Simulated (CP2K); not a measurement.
**IPEA1-xTB run of GeHF (SMILES [F][GeH])**

Aim: the vertical electron affinity of GeHF at IPEA1-xTB, from 2 runs. 

Program for the calculation: CP2K 2026.2.

4 further runs of the same task are left out: 1 that didn't finish, 3 set aside as unsound or not needed.

## 1. The structure to begin with

The species is GeHF (3 atoms), meant as a singlet with charge 0. SMILES: `[F][GeH]`. Geometry: relaxed at PBE0-D4/def2-TZVP.

Bond lengths: F1–Ge2 1.757 Å, Ge2–H3 1.609 Å. Angles: F1–Ge2–H3 94.2°.

## 2. Energy and gradient at IPEA1-xTB

The input, job.inp:

```
&global
 project job
 run_type ENERGY_FORCE
 print_level MEDIUM
&end

&force_eval
 method QUICKSTEP
 &dft
  &qs
   method XTB
   eps_default 1.0E-10
   &xtb
    gfn_type TBLITE
    &tblite
     method IPEA1
    &end
    check_atomic_charges F
   &end
  &end
  &poisson
   periodic NONE
   poisson_solver ANALYTIC
  &end
  ! SCF settings
  &scf
   scf_guess ATOMIC
   eps_scf 1.0E-06
   max_scf 150
   added_mos 2
   &diagonalization
    algorithm STANDARD
   &end
   &mixing
    method DIRECT_P_MIXING
    alpha 0.4
   &end
  &end
  ! extra output
  &print
   &moments
    periodic F
    reference COM
    max_moment 1
   &end
   &mo ON
    energies T
    occupation_numbers T
    ndigits 6
    &each
     qs_scf 0
    &end
    add_last NUMERIC
   &end
   &hirshfeld OFF
   &end
  &end
 &end
 &subsys
  &cell
   abc 17.3 18.3 16.8
   periodic NONE
  &end
  &coord
   F      0.672100     1.012600     0.469700
   Ge    -0.657900     0.195200    -0.335600
   H     -0.025200    -1.272700    -0.147400
  &end
  &topology
   &center_coordinates
   &end
  &end
 &end
 &print
  &forces ON
  &end
 &end
&end
```

On the command line:

```
$ OMP_NUM_THREADS=1 cp2k.psmp job.inp > job.out
```

What it wrote:

```text
CP2K| version string:                                       CP2K version 2026.2
[...]
 GLOBAL| Method name                                                        CP2K
[...]
 GLOBAL| Run type                                                   ENERGY_FORCE
[...]
                             - Atoms:                                          3
[...]
                             - Spherical basis functions:                     16
[...]
 Number of electrons:                                                         12
[...]
  *** SCF run converged in    14 steps ***
[...]
  Fermi energy:                                                -0.39626642750427
[...]
 TB_DIPOLE| Moment [Debye]         -1.14550571      -0.57680745      -0.68023879
 TB_DIPOLE| Derivative [a.u.]       0.00000000       0.00000000       0.00000000
[...]
 ENERGY| Total FORCE_EVAL ( QS ) energy [hartree]             -8.101490103594051
 FORCES| Atomic forces [hartree/bohr]
 FORCES|   Atom     x               y               z               |f|
 FORCES|      1  8.46309827E-03  6.89788686E-03  5.30239135E-03   1.21375545E-02
 FORCES|      2  3.22534770E-03 -3.04493597E-02 -1.45125655E-03   3.06540783E-02
 FORCES|      3 -1.16884460E-02  2.35514728E-02 -3.85113481E-03   2.65729727E-02
 FORCES| Sum     2.94902991E-17 -1.38777878E-17  3.90312782E-18
 FORCES| Total atomic force                                       3.28253734E-17
[...]
```

Run time: 0.46 s. Hardware: 1 thread of Arm Neoverse N1, shared host; peak memory 0.14 GiB.

## 3. The doublet anion, same level

The input, gas.inp:

```
&GLOBAL
    PROJECT gas
    RUN_TYPE ENERGY_FORCE
    PRINT_LEVEL MEDIUM
&END
&FORCE_EVAL
    METHOD QUICKSTEP
    &DFT
        CHARGE -1
        MULTIPLICITY 2
        LSD T
        &QS
            METHOD XTB
            EPS_DEFAULT 1.0E-10
            &XTB
                GFN_TYPE TBLITE
                &TBLITE
                    METHOD IPEA1
                &END
                CHECK_ATOMIC_CHARGES F
            &END
        &END
        ! cluster boundary conditions
        &POISSON
            PERIODIC NONE
            POISSON_SOLVER ANALYTIC
        &END
        ! self-consistent field
        &SCF
            SCF_GUESS ATOMIC
            EPS_SCF 1.0E-06
            MAX_SCF 150
            ADDED_MOS 8
            &DIAGONALIZATION
                ALGORITHM STANDARD
            &END
            &MIXING
                METHOD DIRECT_P_MIXING
                ALPHA 0.4
            &END
            &SMEAR ON
                METHOD FERMI_DIRAC
                ELECTRONIC_TEMPERATURE [K] 300
            &END
        &END
        &PRINT
            &MOMENTS
                PERIODIC F
                REFERENCE COM
                MAX_MOMENT 1
            &END
            &MO ON
                ENERGIES T
                OCCUPATION_NUMBERS T
                NDIGITS 6
                &EACH
                    QS_SCF 0
                &END
                ADD_LAST NUMERIC
            &END
            &HIRSHFELD OFF
            &END
        &END
    &END
    &SUBSYS
        ! vacuum box
        &CELL
            ABC 17.3 18.3 16.8
            PERIODIC NONE
        &END
        &COORD
            F      0.672100     1.012600     0.469700
            Ge    -0.657900     0.195200    -0.335600
            H     -0.025200    -1.272700    -0.147400
        &END
        &TOPOLOGY
            &CENTER_COORDINATES
            &END
        &END
    &END
    ! extra output
    &PRINT
        &FORCES ON
        &END
    &END
&END
```

On the command line:

```
$ OMP_NUM_THREADS=1 cp2k.psmp -i gas.inp -o gas.out
```

What it wrote:

```text
CP2K| version string:                                       CP2K version 2026.2
[...]
 GLOBAL| Method name                                                        CP2K
[...]
 GLOBAL| Run type                                                   ENERGY_FORCE
[...]
                             - Atoms:                                          3
[...]
                             - Spherical basis functions:                     16
[...]
 Number of electrons:                                                          7
[...]
  *** SCF run converged in    10 steps ***
[...]
  Fermi energy:                                                -0.14753926791980
[...]
 TB_DIPOLE| Moment [Debye]         -1.06867104       0.31448812      -0.54511846
 TB_DIPOLE| Derivative [a.u.]       0.00000000       0.00000000       0.00000000
[...]
 ENERGY| Total FORCE_EVAL ( QS ) energy [hartree]             -8.352938691860169
 FORCES| Atomic forces [hartree/bohr]
 FORCES|   Atom     x               y               z               |f|
 FORCES|      1  3.09666839E-02  2.18703348E-02  1.90479332E-02   4.24272414E-02
 FORCES|      2 -1.54675393E-02 -5.18621422E-02 -1.38112971E-02   5.58540822E-02
 FORCES|      3 -1.54991446E-02  2.99918074E-02 -5.23663609E-03   3.41636408E-02
 FORCES| Sum     2.60208521E-17 -3.46944695E-18  1.56125113E-17
 FORCES| Total atomic force                                       3.05429585E-17
[...]
```

Wall time 0.47 s (1 thread of Arm Neoverse N1, shared host); peak memory 0.14 GiB.

## 4. Results

Level: IPEA1-xTB.

| quantity | value |
| --- | --- |
| singlet GeHF: total energy | -8.10149 Eh |
| singlet GeHF: dipole moment (from atomic charges alone) | 1.45 D |
| singlet GeHF: HOMO energy | -13.08 eV |
| singlet GeHF: LUMO energy | -9.87 eV |
| singlet GeHF: HOMO–LUMO gap | 3.21 eV |
| singlet GeHF: largest force on an atom | 1.576 eV/Å |
| doublet anion: total energy | -8.35294 Eh |
| doublet anion: HOMO energy (highest over α and β) | -4.36 eV |
| doublet anion: LUMO energy (lowest over α and β) | -3.67 eV |
| doublet anion: largest force on an atom | 2.872 eV/Å |
| vertical electron affinity (to the doublet anion) | 6.842 eV |

**Reading.** At fixed nuclei the extra electron is bound by 6.84 eV (158 kcal/mol). The largest force (singlet GeHF) is 1.58 eV/Å: the shape isn't a stationary point for this species at this level. No empirical shift is applied, and without it xTB methods put this difference several eV too high. The dipole (singlet GeHF) comes from point charges on the atoms alone, without atomic dipoles, so it is partial.
